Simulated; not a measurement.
**Al5Rh: a trial structure relaxed**

Aim: relax a trial structure of Al5Rh and see where it ends.

Program: an electronic-structure code. Level of theory: DFT PBE, scalar-relativistic, plane waves, PAW. These are calculated values, not measurements.

2 further runs of the same task are left out: 1 that didn't finish, 1 set aside as unsound or not needed.

### 1 Starting point

The structure is tetragonal, space group P4/mmm (No. 123). Conventional cell: a = 3.911 Å, b = 3.911 Å, c = 6.102 Å, α = 90.00°, β = 90.00°, γ = 90.00°. Around Al (site symmetry mmm) lie 2 Al at 1.96 Å and 2 Rh at 1.96 Å. Around Al (site symmetry 4/mmm) lie 6 Al at 1.96 to 1.99 Å. Al (site symmetry 4mm) has 2 Al at 1.99 to 2.12 Å as nearest neighbours. Rh (site symmetry 4/mmm) has 4 Al at 1.96 Å as nearest neighbours.

Coordinates:

```
Al Rh
1.0
     3.91089    0.00000    0.00000
     0.00000    3.91089    0.00000
     0.00000    0.00000    6.10185
Al Rh
5 1
Cartesian
  0.0000 1.9554 0.0000
  1.9554 0.0000 0.0000
  0.0000 0.0000 0.0000
  0.0000 0.0000 1.9886
  0.0000 0.0000 4.1133
  1.9554 1.9554 0.0000
```

Recipe of the guess: random cell by space group and Wyckoff sites (P4/mmm, No. 123). Lengths come from tabulated atomic sizes and are only a guess.

### 2 Probe: one point on a coarse mesh

Contents of input.yaml:

```yaml
crystal:
  lattice:
    - [3.9108861, 0.0, 0.0]
    - [0.0, 3.9108861, 0.0]
    - [0.0, 0.0, 6.10184938]
  atoms:
    - { symbol: Al, position: [0.0, 0.5, 0.0] }
    - { symbol: Al, position: [0.5, 0.0, 0.0] }
    - { symbol: Al, position: [0.0, 0.0, 0.0] }
    - { symbol: Al, position: [0.0, 0.0, 0.32590067] }
    - { symbol: Al, position: [0.0, 0.0, 0.67409933] }
    - { symbol: Rh, position: [0.5, 0.5, 0.0] }
basis:
  ecutwfc: 420
kpoints:
  mp_grid: { grid: [4, 4, 4] }
hamiltonian:
  xc: pbe
scf:
  occupations: { method: gaussian, width: 0.1 }
  lower_state_search: "off"
output:
  forces: true
  stress: true
  eigenvalues: true
```

Run with:

```console
$ dft run input.yaml --threads 1 --pin off --max-ram 2560MiB --backend cpu --events-out ev --progress --plain --runs-dir out
```

What it wrote (excerpt; [...] marks lines left out):

```text
Warning: RAYON_NUM_THREADS=1 ignored (pool sized by the plan → 1); use --threads N
[...]
Pseudopotentials: kind: paw
Pseudopotential: Al, paw, valence charge 3, recommended cutoff 420 eV (normal), Al.paw
Pseudopotential: Rh, paw, valence charge 17, recommended cutoff 420 eV (normal), Rh.paw
Functional definition: PBE
[...]
Crystal: 6 atoms, lattice volume = 93.328 Å³
Basis set: ecut = 420 eV, 1837 PW (Γ), exchange–correlation on 54×54×90 points (8 copies of the dense FFT grid, shifted against one another)
Bands: 22, of which v1, the nominal top of the filled ones, is band 16 counted from 1 (15 counted from 0)
Symmetry: 16 space group operations
Space group: P4/mmm (ITA 123), of the structure as read, at distance tolerance 4.5e-5 Å
[...]
Free energy (F): -9068.315441 eV
[...]
E sigma→0 (E₀):  -9068.307421 eV
Entropy (-TS):   -0.016039 eV (-2.673 meV/atom)
Fermi energy:    10.262474 eV
[...]
--- Forces (eV/Å), atoms counted from 1 ---
  atom   1  Al     0.00000000     0.00000000     0.00000000
  atom   2  Al    -0.00000000     0.00000000     0.00000000
  atom   3  Al    -0.00000000    -0.00000000     0.00000000
  atom   4  Al     0.00000000     0.00000000     3.30467499
  atom   5  Al     0.00000000     0.00000000    -3.30467499
  atom   6  Rh     0.00000000     0.00000000     0.00000000
[...]
--- Stress (GPa, compression-positive) ---
      118.295983       0.000000       0.000000
        0.000000     118.295983       0.000000
        0.000000       0.000000      68.356401
  P = ⅓ Tr σ = 101.6495 GPa (1016.495 kbar)
--- Band table (eV; the first three rows and the last of 18) ---
[... band rows left out ...]
[...]
```

Run time: 2.8 s. Hardware: 1 thread of Intel Xeon at 2.70GHz, shared host; peak memory 0.37 GiB.

The probe gives pressure 101.6 GPa, largest force 3.30 eV/Å, gap on this mesh none (metal). A cheap, loose relaxation comes first.

### 3 A loose first relaxation

Changes to input.yaml since step 2:

```diff
@@ -25 +25,6 @@
   eigenvalues: true
+relax:
+  adjacent_minimum: "off"
+  f_tol: 0.04
+  max_steps: 70
+  cell: { stress_tol: 0.4 }
```

Run with:

```console
$ dft run input.yaml --threads 1 --pin off --max-ram 2560MiB --backend cpu --events-out ev --progress --plain --runs-dir out
```

What it wrote:

```text
Warning: RAYON_NUM_THREADS=1 ignored (pool sized by the plan → 1); use --threads N
Engine: dft, x86_64-unknown-linux-gnu
[... 4 set-up lines as earlier in the session ...]
  parameter kappa = 0.804
  parameter beta = 0.06672455060314922
  exchange = pbe_x(kappa = kappa, mu = beta*pi^2/3)
  correlation = pbe_c(beta = beta)
Crystal: 6 atoms, lattice volume = 93.328 Å³
Basis set: ecut = 420 eV, 1837 PW (Γ), exchange–correlation on 54×54×90 points (8 copies of the dense FFT grid, shifted against one another)
Bands: 22, of which v1, the nominal top of the filled ones, is band 16 counted from 1 (15 counted from 0)
[... 2 set-up lines as earlier in the session ...]
k-points: 18 of 64
Non-local potential: Al, projectors of the file, l = 0: 2, l = 1: 2, l = 2: 1
Non-local potential: Rh, projectors of the file, l = 0: 3, l = 1: 2, l = 2: 2, l = 3: 1
PAW form: soft (Blöchl's): semilocal exchange-correlation on the pseudo side does not see the compensation charge
PAW one-centre angular grid: Al, 110 points (default); XC on 64 Gauss nodes
PAW one-centre angular grid: Rh, 590 points (default); XC on 64 Gauss nodes
Initial density: superposition of atomic densities (neutral atoms: chi_scale 0, normalization atom), corrected by the library's trained network
Initial wavefunctions: pseudopotential atomic-orbital guess
Functional: x = pbe(κ = 0.804, μ = 0.2195149727645171), c = pbe(β = 0.06672455060314922)
SCF iter   1: F=—  HF=-9068.316612 eV  |F-HF|=—  |Δ(HF+E_count)|=         —  Δρ=1.01e-2  dr2=2.57e-2  ethr=1.77e-3  ⟨swp⟩=9.4  Hψ=2748  notcnv=0
preconditioner: auto → LDOS  [metal: Δε(μ)=0.035 eV  Ē_g=7.601 eV  σ=0.100 eV  W_gap=0.20  n_scr=20 (ndim 8)  ℏωp=18.8 eV  f_vac=0.012  D(μ)=3.09/eV (n_scr^D=20)  β→1.0]
SCF iter   2: F=—  HF=-9068.318287 eV  |F-HF|=—  |Δ(HF+E_count)|=   1.67e-3  Δρ=3.81e-3  dr2=1.65e-2  ethr=8.02e-5  ⟨swp⟩=2.2  Hψ=873  notcnv=0  defer=4
SCF iter   3: F=—  HF=-9068.315175 eV  |F-HF|=—  |Δ(HF+E_count)|=   3.11e-3  Δρ=1.10e-3  dr2=5.57e-4  ethr=5.16e-5  ⟨swp⟩=2.5  Hψ=584  notcnv=0  defer=4
SCF iter   4: F=—  HF=-9068.315133 eV  |F-HF|=—  |Δ(HF+E_count)|=   4.17e-5  Δρ=4.18e-4  dr2=2.00e-4  ethr=1.74e-6  ⟨swp⟩=2.0  Hψ=638  notcnv=0  defer=4
SCF iter   5: F=—  HF=-9068.315119 eV  |F-HF|=—  |Δ(HF+E_count)|=   1.38e-5  Δρ=1.74e-4  dr2=5.10e-5  ethr=6.24e-7  ⟨swp⟩=1.4  Hψ=422  notcnv=0  defer=4
SCF iter   6: F=—  HF=-9068.315441 eV  |F-HF|=—  |Δ(HF+E_count)|=   3.22e-4  Δρ=3.42e-5  dr2=2.12e-6  ethr=1.59e-7  ⟨swp⟩=2.3  Hψ=567  notcnv=0  defer=4
SCF iter   7: F=—  HF=-9068.315441 eV  |F-HF|=—  |Δ(HF+E_count)|=   2.78e-7  Δρ=1.04e-5  dr2=1.13e-7  ethr=6.64e-9  ⟨swp⟩=2.3  Hψ=557  notcnv=0  defer=4
SCF iter   8: F=-9068.315441 eV  HF=-9068.315441 eV  |F-HF|=3.79e-9  |Δ(HF+E_count)|=   1.51e-8  Δρ=2.38e-6  dr2=6.45e-9  ethr=3.13e-10  ⟨swp⟩=9.8  Hψ=2088  notcnv=0
SCF 1 converged in 8 iterations: F = -9068.315441 eV  dr2 = 6.45e-9
relax step   1: F+E_penalty+E_count = -9068.31544052 eV  Δ(F+E_penalty+E_count) = +0.000e0 eV  max|allowed force component| = 3.305e0 eV/Å  Δτ_max = 0.0000 Å  P = +101.649 GPa  Ω = 93.328 Å³  (8 SCF iters, dr2 threshold 1.00e-7 eV, accepted)
Crystal: 6 atoms, lattice volume = 105.493 Å³
Basis set: ecut = 420 eV, 2077 PW (Γ), exchange–correlation on 54×54×90 points (8 copies of the dense FFT grid, shifted against one another)
Initial density: handed on by an earlier stage of this run
Initial wavefunctions: those handed on with the density
iter 1 solved again at ethr=2.33e-3 eV; its pass at ethr=3.10e-3 eV (dr2=7.47e-1 eV) is discarded
SCF iter   1: F=—  HF=-9075.099239 eV  |F-HF|=—  |Δ(HF+E_count)|=         —  Δρ=1.49e-2  dr2=7.47e-1  ethr=2.33e-3  ⟨swp⟩=1.0  Hψ=2809  notcnv=0
preconditioner: auto → LDOS  [metal: Δε(μ)=0.031 eV  Ē_g=6.870 eV  σ=0.100 eV  W_gap=0.17  n_scr=20 (ndim 8)  ℏωp=17.7 eV  f_vac=0.026  D(μ)=3.53/eV (n_scr^D=28)  β→1.0]
SCF iter   2: F=—  HF=-9074.917125 eV  |F-HF|=—  |Δ(HF+E_count)|=   1.82e-1  Δρ=7.27e-3  dr2=8.48e-2  ethr=2.33e-3  ⟨swp⟩=2.8  Hψ=697  notcnv=0
SCF iter   3: F=—  HF=-9074.908276 eV  |F-HF|=—  |Δ(HF+E_count)|=   8.85e-3  Δρ=2.40e-3  dr2=1.26e-2  ethr=2.65e-4  ⟨swp⟩=2.3  Hψ=733  notcnv=0  defer=15
SCF iter   4: F=—  HF=-9074.905892 eV  |F-HF|=—  |Δ(HF+E_count)|=   2.38e-3  Δρ=6.35e-4  dr2=7.43e-4  ethr=3.95e-5  ⟨swp⟩=2.1  Hψ=497  notcnv=0  defer=15
SCF iter   5: F=—  HF=-9074.905798 eV  |F-HF|=—  |Δ(HF+E_count)|=   9.38e-5  Δρ=2.37e-4  dr2=4.12e-5  ethr=2.32e-6  ⟨swp⟩=2.1  Hψ=567  notcnv=0  defer=15
SCF iter   6: F=—  HF=-9074.906203 eV  |F-HF|=—  |Δ(HF+E_count)|=   4.05e-4  Δρ=5.81e-5  dr2=9.18e-6  ethr=1.29e-7  ⟨swp⟩=2.2  Hψ=617  notcnv=0  defer=15
SCF iter   7: F=-9074.906202 eV  HF=-9074.906202 eV  |F-HF|=4.43e-7  |Δ(HF+E_count)|=   1.12e-6  Δρ=1.59e-5  dr2=5.74e-7  ethr=1.87e-9  ⟨swp⟩=8.5  Hψ=2147  notcnv=0
the search or the solves at the SCF's close seem to have found levels that the self-consistency loop had missed (the run counts 1). By its estimate they hold under 1e-12 electrons; where the run keeps them, the occupations were computed again with them
SCF 2 converged in 7 iterations: F = -9074.906202 eV  dr2 = 5.74e-7
relax step   2: F+E_penalty+E_count = -9074.90620182 eV  Δ(F+E_penalty+E_count) = -6.591e0 eV  max|allowed force component| = 1.059e0 eV/Å  Δτ_max = 0.0257 Å  P = +65.141 GPa  Ω = 105.493 Å³  energy of the carried Pulay correction = -6.180e-3 eV  (7 SCF iters, dr2 threshold 6.00e-7 eV, accepted)
Crystal: 6 atoms, lattice volume = 119.849 Å³
Basis set: ecut = 420 eV, 2301 PW (Γ), exchange–correlation on 54×54×90 points (8 copies of the dense FFT grid, shifted against one another)
iter 1 solved again at ethr=1.99e-3 eV; its pass at ethr=3.10e-3 eV (dr2=6.36e-1 eV) is discarded
SCF iter   1: F=—  HF=-9079.740317 eV  |F-HF|=—  |Δ(HF+E_count)|=         —  Δρ=1.34e-2  dr2=6.37e-1  ethr=1.99e-3  ⟨swp⟩=1.0  Hψ=2726  notcnv=0
preconditioner: auto → LDOS  [metal: Δε(μ)=0.045 eV  Ē_g=6.271 eV  σ=0.100 eV  W_gap=0.24  n_scr=20 (ndim 8)  ℏωp=16.6 eV  f_vac=0.035  D(μ)=4.52/eV (n_scr^D=36)  β→1.0]
SCF iter   2: F=—  HF=-9079.589225 eV  |F-HF|=—  |Δ(HF+E_count)|=   1.51e-1  Δρ=8.80e-3  dr2=9.56e-2  ethr=1.99e-3  ⟨swp⟩=2.2  Hψ=680  notcnv=0
SCF iter   3: F=—  HF=-9079.584748 eV  |F-HF|=—  |Δ(HF+E_count)|=   4.48e-3  Δρ=3.90e-3  dr2=3.01e-2  ethr=2.99e-4  ⟨swp⟩=2.6  Hψ=799  notcnv=0  defer=6
SCF iter   4: F=—  HF=-9079.580947 eV  |F-HF|=—  |Δ(HF+E_count)|=   3.80e-3  Δρ=1.17e-3  dr2=4.03e-3  ethr=9.42e-5  ⟨swp⟩=1.0  Hψ=378  notcnv=0  defer=6
SCF iter   5: F=—  HF=-9079.580364 eV  |F-HF|=—  |Δ(HF+E_count)|=   5.82e-4  Δρ=5.40e-4  dr2=7.32e-4  ethr=1.26e-5  ⟨swp⟩=2.4  Hψ=554  notcnv=0  defer=6
SCF iter   6: F=—  HF=-9079.580279 eV  |F-HF|=—  |Δ(HF+E_count)|=   8.54e-5  Δρ=1.59e-4  dr2=1.16e-4  ethr=2.29e-6  ⟨swp⟩=1.7  Hψ=462  notcnv=0  defer=6
SCF iter   7: F=—  HF=-9079.580680 eV  |F-HF|=—  |Δ(HF+E_count)|=   4.01e-4  Δρ=8.99e-5  dr2=9.91e-6  ethr=3.63e-7  ⟨swp⟩=2.1  Hψ=549  notcnv=0  defer=5
SCF iter   8: F=—  HF=-9079.580679 eV  |F-HF|=—  |Δ(HF+E_count)|=   1.14e-6  Δρ=2.34e-5  dr2=1.08e-6  ethr=3.10e-8  ⟨swp⟩=2.7  Hψ=621  notcnv=0  defer=5
SCF iter   9: F=-9079.580679 eV  HF=-9079.580679 eV  |F-HF|=1.75e-7  |Δ(HF+E_count)|=   5.62e-8  Δρ=8.76e-6  dr2=2.09e-7  ethr=1.87e-9  ⟨swp⟩=8.6  Hψ=1755  notcnv=0
SCF 3 converged in 9 iterations: F = -9079.580679 eV  dr2 = 2.09e-7
relax step   3: F+E_penalty+E_count = -9079.58067861 eV  Δ(F+E_penalty+E_count) = -4.674e0 eV  max|allowed force component| = 7.304e-3 eV/Å  Δτ_max = 0.0090 Å  P = +39.359 GPa  Ω = 119.849 Å³  energy of the carried Pulay correction = -1.257e-2 eV  (9 SCF iters, dr2 threshold 6.00e-7 eV, accepted)
[... from here on, the SCF cycles and remarks between the steps are left out ...]
relax step   4: F+E_penalty+E_count = -9082.50254198 eV  Δ(F+E_penalty+E_count) = -2.922e0 eV  max|allowed force component| = 1.589e-1 eV/Å  Δτ_max = 0.0052 Å  P = +21.591 GPa  Ω = 135.213 Å³  energy of the carried Pulay correction = -1.854e-2 eV  (7 SCF iters, dr2 threshold 6.00e-7 eV, accepted)
relax step   5: F+E_penalty+E_count = -9084.07228084 eV  Δ(F+E_penalty+E_count) = -1.570e0 eV  max|allowed force component| = 3.054e-2 eV/Å  Δτ_max = 0.0097 Å  P = +8.854 GPa  Ω = 152.006 Å³  energy of the carried Pulay correction = -2.424e-2 eV  (7 SCF iters, dr2 threshold 6.00e-7 eV, accepted)
relax step   6: F+E_penalty+E_count = -9084.51340307 eV  Δ(F+E_penalty+E_count) = -4.411e-1 eV  max|allowed force component| = 6.872e-2 eV/Å  Δτ_max = 0.0071 Å  P = +1.500 GPa  Ω = 166.394 Å³  energy of the carried Pulay correction = -2.855e-2 eV  (7 SCF iters, dr2 threshold 6.00e-7 eV, accepted)
relax step   7: F+E_penalty+E_count = -9084.53402910 eV  Δ(F+E_penalty+E_count) = -2.063e-2 eV  max|allowed force component| = 4.519e-2 eV/Å  Δτ_max = 0.0008 Å  P = +0.164 GPa  Ω = 169.884 Å³  energy of the carried Pulay correction = -2.953e-2 eV  (6 SCF iters, dr2 threshold 6.00e-7 eV, accepted)
relax step   8: F+E_penalty+E_count = -9084.53697827 eV  Δ(F+E_penalty+E_count) = -2.949e-3 eV  max|allowed force component| = 2.435e-3 eV/Å  Δτ_max = 0.0001 Å  P = -0.123 GPa  Ω = 170.948 Å³  energy of the carried Pulay correction = -2.982e-2 eV  (5 SCF iters, dr2 threshold 6.00e-7 eV, accepted)
relax step   9: F+E_penalty+E_count = -9085.22141264 eV  Δ(F+E_penalty+E_count) = -6.844e-1 eV  max|allowed force component| = 6.203e-3 eV/Å  Δτ_max = 0.0000 Å  P = +4.054 GPa  Ω = 170.948 Å³  stress off target by 4.42e0 GPa  SCF on the basis re-selected at this cell (its energy is not comparable with the rows above)  (8 SCF iters)
relax step  10: F+E_penalty+E_count = -9085.35538724 eV  Δ(F+E_penalty+E_count) = -1.340e-1 eV  max|allowed force component| = 7.824e-1 eV/Å  Δτ_max = 0.0613 Å  P = +0.952 GPa  Ω = 185.637 Å³  energy of the carried Pulay correction = -4.539e-3 eV  (7 SCF iters, dr2 threshold 6.00e-7 eV, accepted)
relax step  11: F+E_penalty+E_count = -9085.41422971 eV  Δ(F+E_penalty+E_count) = -5.884e-2 eV  max|allowed force component| = 1.466e-1 eV/Å  Δτ_max = 0.0476 Å  P = +0.385 GPa  Ω = 186.274 Å³  energy of the carried Pulay correction = -4.834e-3 eV  (6 SCF iters, dr2 threshold 6.00e-7 eV, accepted)
relax step  12: F+E_penalty+E_count = -9085.41833074 eV  Δ(F+E_penalty+E_count) = -4.101e-3 eV  max|allowed force component| = 1.148e-2 eV/Å  Δτ_max = 0.0057 Å  P = -0.082 GPa  Ω = 188.869 Å³  energy of the carried Pulay correction = -6.034e-3 eV  (6 SCF iters, dr2 threshold 6.00e-7 eV, accepted)
Basis set: ecut = 420 eV, 3741 PW (Γ), exchange–correlation on 72×72×108 points (8 copies of the dense FFT grid, shifted against one another)
iter 1 solved again at ethr=2.45e-6 eV; its pass at ethr=3.10e-3 eV (dr2=7.83e-4 eV) is discarded
SCF iter   1: F=—  HF=-9085.412183 eV  |F-HF|=—  |Δ(HF+E_count)|=         —  Δρ=3.82e-4  dr2=5.63e-5  ethr=2.45e-6  ⟨swp⟩=3.0  Hψ=3059  notcnv=0
preconditioner: auto → LDOS  [metal: Δε(μ)=0.055 eV  Ē_g=4.555 eV  σ=0.100 eV  W_gap=0.29  n_scr=28 (ndim 8)  ℏωp=13.2 eV  f_vac=0.080  D(μ)=3.11/eV (n_scr^D=16)  β→1.0]
SCF iter   2: F=—  HF=-9085.423588 eV  |F-HF|=—  |Δ(HF+E_count)|=   1.14e-2  Δρ=8.25e-5  dr2=5.16e-5  ethr=1.76e-7  ⟨swp⟩=2.6  Hψ=625  notcnv=0
SCF iter   3: F=—  HF=-9085.423497 eV  |F-HF|=—  |Δ(HF+E_count)|=   9.08e-5  Δρ=4.14e-5  dr2=7.92e-6  ethr=1.61e-7  ⟨swp⟩=1.2  Hψ=400  notcnv=0
SCF iter   4: F=—  HF=-9085.423575 eV  |F-HF|=—  |Δ(HF+E_count)|=   7.78e-5  Δρ=1.06e-5  dr2=5.15e-7  ethr=2.47e-8  ⟨swp⟩=2.0  Hψ=531  notcnv=0
SCF iter   5: F=—  HF=-9085.423639 eV  |F-HF|=—  |Δ(HF+E_count)|=   6.48e-5  Δρ=6.28e-6  dr2=7.63e-8  ethr=1.61e-9  ⟨swp⟩=2.3  Hψ=586  notcnv=0
SCF iter   6: F=—  HF=-9085.423639 eV  |F-HF|=—  |Δ(HF+E_count)|=   1.99e-9  Δρ=1.66e-6  dr2=7.55e-9  ethr=2.38e-10  ⟨swp⟩=2.3  Hψ=568  notcnv=0
SCF iter   7: F=-9085.423639 eV  HF=-9085.423639 eV  |F-HF|=7.19e-10  |Δ(HF+E_count)|=  8.08e-10  Δρ=4.56e-7  dr2=1.42e-9  ethr=1.20e-11  ⟨swp⟩=4.6  Hψ=1390  notcnv=0
SCF 13 converged in 7 iterations: F = -9085.423639 eV  dr2 = 1.42e-9
relax step  13: F+E_penalty+E_count = -9085.42363937 eV  Δ(F+E_penalty+E_count) = -5.309e-3 eV  max|allowed force component| = 1.244e-2 eV/Å  Δτ_max = 0.0000 Å  P = -0.096 GPa  Ω = 188.869 Å³  stress off target by 1.51e-1 GPa  SCF on the basis re-selected at this cell (its energy is not comparable with the rows above)  (7 SCF iters)
basis re-selected at this cell: Δ(F+E_penalty+E_count) = -5.309e-3 eV, ΔP = -0.014 GPa vs the last step (what re-selecting the basis moved, of the pressure what is left beyond the Pulay correction that the steps carried, after the strain that the cell walked since its last selection, with what the two solves' SCF thresholds leave and, on support functions, any second-order correction that the steps lacked; it is no measure of the basis error at this ecutwfc). The dense FFT grid was sized anew with the basis: this SCF ran on 36×36×54 points, the steps before it on 36×36×50, so part of this shift can come from that change (see relax.cell in the input reference). This SCF's stress stands 1.51e-1 GPa from its target on what of the cell is left free (relax.cell.stress_tol is 4.00e-1 GPa) and its largest allowed force component is 1.24e-2 eV/Å (relax.f_tol is 4.00e-2 eV/Å): within both
SCF converged after 7 iterations
Free energy (F): -9085.423639 eV
Harris-Foulkes:  -9085.423639 eV  (|F-HF|=7.19e-10)
Internal energy: -9085.408043 eV  (E = F + TS)
E sigma→0 (E₀):  -9085.415841 eV
Entropy (-TS):   -0.015596 eV (-2.599 meV/atom)
Fermi energy:    3.152591 eV
--- Per-component energies (eV) ---
  E_band       = -399.532386
  E_kinetic    = 675.536295
  E_local      = -4423.880883  (includes V_loc(G=0)·N_el)
  E_nonlocal   = 414.602688
  E_hartree    = 1818.781478
  E_xc         = -411.105384
  E_vxc        = -410.216387  (∫ρ·V_xc dr)
  E_paw        = -5925.965734  (= ΣΔE_a)
  E_vpaw       = -293.140526  (= ΣTr[D̂ρ^β])
  E_aug_tail   = 0.000874  (compensation charges beyond the density's cutoff)
  E_ewald      = -1233.377378
  E_smearing   = -0.015596  (= −TS)
  E_closure    = -0.000000  (closes the sum)
  Σ components = -9085.423639   (vs F -9085.423639, Δ=0.00e0)
--- Forces (eV/Å), atoms counted from 1 ---
  atom   1  Al    -0.00000000    -0.00000000     0.00000000
  atom   2  Al    -0.00000000    -0.00000000     0.00000000
  atom   3  Al    -0.00000000    -0.00000000     0.00000000
  atom   4  Al     0.00000000     0.00000000    -0.01244171
  atom   5  Al     0.00000000     0.00000000     0.01244171
  atom   6  Rh    -0.00000000    -0.00000000     0.00000000
  max |Σ_I F_I| component: 3.86e-29 eV/Å
--- Stress (GPa, compression-positive) ---
       -0.068301       0.000000       0.000000
        0.000000      -0.068301       0.000000
        0.000000       0.000000      -0.151120
  P = ⅓ Tr σ = -0.0959 GPa (-0.959 kbar)
--- Band table (eV; the first three rows and the last of 18) ---
  k-point 0: bands = ["-74.2992", "-42.3791", "-42.3791", "-41.9659", "-5.6196", "-2.0089", "-1.6924", "-1.2160", "0.3977", "0.3977", "1.0853", "1.2188", "1.7607", "1.7607", "2.4744", "3.8118", "4.7393", "4.7393", "5.1321", "5.2282", "5.2282", "5.4046"]
  k-point 1: bands = ["-74.2992", "-42.3791", "-42.3791", "-41.9659", "-5.5876", "-2.6721", "-1.2150", "-0.7033", "0.4131", "0.4131", "1.0854", "1.1332", "1.7502", "1.7502", "2.4915", "3.6043", "3.8259", "4.2374", "4.2374", "5.2225", "5.4551", "6.0158"]
  k-point 2: bands = ["-74.2992", "-42.3791", "-42.3791", "-41.9659", "-5.5534", "-2.9701", "-1.2139", "0.2855", "0.4289", "0.4289", "0.7397", "1.0855", "1.7390", "1.7390", "2.4928", "2.7805", "3.8409", "3.9999", "3.9999", "5.0288", "5.3390", "6.1828"]
  k-point 17: bands = ["-74.2991", "-42.3801", "-42.3801", "-41.9659", "-4.0753", "-2.4421", "-2.1886", "-2.1886", "-0.2068", "0.5018", "0.9779", "0.9779", "1.3046", "1.3712", "2.5051", "2.9777", "2.9777", "2.9866", "5.3091", "5.7865", "5.7865", "6.2470"]
--- Relaxed structure (11 steps of the walk, 11 accepted, 2 SCFs on fresh bases) ---
  F+E_penalty+E_count = -9085.42363937 eV   max|allowed force component| = 1.244e-2 eV/Å   (the final SCF, on the basis selected at the relaxed cell)
  cell:  # Å, volume = 188.8689 Å³
    - [4.987816742740471, -2.7813769969698506e-33, 0.0]
    - [-2.7813769969698506e-33, 4.987816742740471, 0.0]
    - [0.0, 0.0, 7.591709049832421]
  atoms:
    - { symbol: Al, position: [5.366210847581174e-35, 0.5, 0.0] }
    - { symbol: Al, position: [0.5, -2.0031726464540863e-36, 0.0] }
    - { symbol: Al, position: [1.0385313642213777e-35, -2.1962887590413394e-36, 0.0] }
    - { symbol: Al, position: [5.480014097586354e-36, -1.8055479864913604e-36, 0.3265147520734201] }
    - { symbol: Al, position: [-1.9132146025686732e-35, -2.006929769267119e-36, 0.67348524792658] }
    - { symbol: Rh, position: [0.5, 0.5, 0.0] }
```

It took 58 s on 1 thread of Intel Xeon at 2.70GHz, shared host; peak memory 0.46 GiB.

Relaxation path:

| step | E - E(step 1) (eV/cell) | largest force component (eV/Å) | pressure (GPa) | volume (Å³) |
| --- | --- | --- | --- | --- |
| 1 | 0.0000 | 3.3047 | 101.65 | 93.33 |
| 2 | -6.5908 | 1.0589 | 65.14 | 105.49 |
| 3 | -11.2652 | 0.0073 | 39.36 | 119.85 |
| 4 | -14.1871 | 0.1589 | 21.59 | 135.21 |
| 5 | -15.7568 | 0.0305 | 8.85 | 152.01 |
| 6 | -16.1980 | 0.0687 | 1.50 | 166.39 |
| 7 | -16.2186 | 0.0452 | 0.16 | 169.88 |
| 8 | -16.2215 | 0.0024 | -0.12 | 170.95 |
| 9 | -16.9060 | 0.0062 | 4.05 | 170.95 |
| 10 | -17.0399 | 0.7824 | 0.95 | 185.64 |
| 11 | -17.0988 | 0.1466 | 0.39 | 186.27 |
| 12 | -17.1029 | 0.0115 | -0.08 | 188.87 |
| 13 | -17.1082 | 0.0124 | -0.10 | 188.87 |

Step 1 is the start. Steps 9, 13 each repeat the geometry before them on a plane-wave basis chosen anew, so the energy can jump there without any move.

|  | before | after | change |
| --- | --- | --- | --- |
| a (Å) | 3.911 | 4.988 | +27.5 % |
| b (Å) | 3.911 | 4.988 | +27.5 % |
| c (Å) | 6.102 | 7.592 | +24.4 % |
| volume (Å³/atom) | 15.55 | 31.48 | +102.4 % |
| shortest distance (Å) | 1.955 | 2.479 | +26.8 % |
| space group (0.01 Å) | P4/mmm | P4/mmm | same |

Forces and stress were held to the start's 16 operations: a distortion of lower symmetry was not tested.

(Continued in part 2 of 4.)
